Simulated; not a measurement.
**MoH+ (singlet): from Hartree-Fock to the top rungs at distance Mo1–H2 = 5.507 Å, def2-SVP**

How much of the correlation energy of MoH+ (singlet) does each wave-function method recover here?

The runs use an electronic-structure code, Gaussian basis; def2-SVP, core rule «outside noble gas», up to 4 orbitals frozen.

The runs, in order: UHF; CCSD(T) on RHF; CCSD(T) on UHF; CISD; CCSDT(Q) on UHF; CASSCF and MRCISD+Q, 2 electrons in 2 orbitals; CASSCF and NEVPT2, 2 electrons in 2 orbitals; Full CI.

62 further runs of the same task are left out: 41 for a known fault of the program, 19 that didn't finish, 2 set aside as unsound or not needed.

## (1) The system

The geometry derives from a PBE0/def2-TZVP stationary point (not a proven minimum). One bond is set to the value named and the two fragments are kept rigid. No spin-orbit coupling is included. Elements past krypton take def2 core potentials.

2 atoms, charge 1, spin multiplicity 1.

Atoms are counted from 1 here; the program's logs count them from 0.

No contacts short enough for the rule that draws bonds.

Geometry (Å):

| atom | x (Å) | y (Å) | z (Å) |
| --- | --- | --- | --- |
| Mo1 | 0.0000 | 0.0000 | 0.0000 |
| H2 | 0.0000 | 0.0000 | 5.5070 |

## (2) UHF

in.yaml reads:

```yaml
crystal:
  periodic: [false, false, false]
  atoms:
    - {symbol: Mo, position_ang: [0.000000, 0.000000, 0.000000]}
    - {symbol: H, position_ang: [0.000000, 0.000000, 5.507000]}
basis:
  gaussian: {orbitals: def2-SVP}
total_charge: 1
magnetization: {spin_polarized: true, initial_magnetization: 0}
hamiltonian: {xc: hf}
output: {orbitals: {seedname: orbitals}}
```

Started as:

```console
$ dft run in.yaml --threads 1 --pin off --events-out ev --progress --plain --max-ram 2393MiB
```

The runs that follow: CCSD(T) on RHF; CCSD(T) on UHF; CISD; CCSDT(Q) on UHF; CASSCF and MRCISD+Q, 2 electrons in 2 orbitals; CASSCF and NEVPT2, 2 electrons in 2 orbitals; Full CI.

Q: Predict the results of all the runs planned. Wanted: FCI below the RHF energy; RMP2 from FCI; RCCSD from FCI; RCCSD(T) from FCI; T1 diagnostic; effectively unpaired electrons.

**Answer**, as computed:

| quantity | value |
| --- | --- |
| FCI below the RHF energy | -7.2644 eV |
| RMP2 from FCI | +2418.1 meV |
| RCCSD from FCI | +648.1 meV |
| RCCSD(T) from FCI | -1751.4 meV |
| levels within 1 kcal/mol (43 meV) | none |
| T1 diagnostic | 0.339 |
| effectively unpaired electrons | 4.45 |

What this shows: RCCSD(T) lands -1751.4 meV from the yardstick (24.1 % of the correlation energy). RCCSD(T) falls below full CI, which methods that aren't variational can do. With 4.4 effectively unpaired electrons against 0 the state is strongly multireference. Coupled cluster took another determinant than the lowest Hartree-Fock one. These misses are within one basis, not against nature.

Cost: 8 timed runs behind this (inputs of 2 atoms) took 1.4 s to 10 min of wall time each (median 9 s), on one thread of Arm Neoverse V2. For example: CCSD(T)/def2-SVP (2 runs), 8.5 to 52 s each; CCSDT(Q)/def2-SVP, 2.4 min. This isn't a like-for-like benchmark. The hosts were shared with other jobs. The program was a development build.
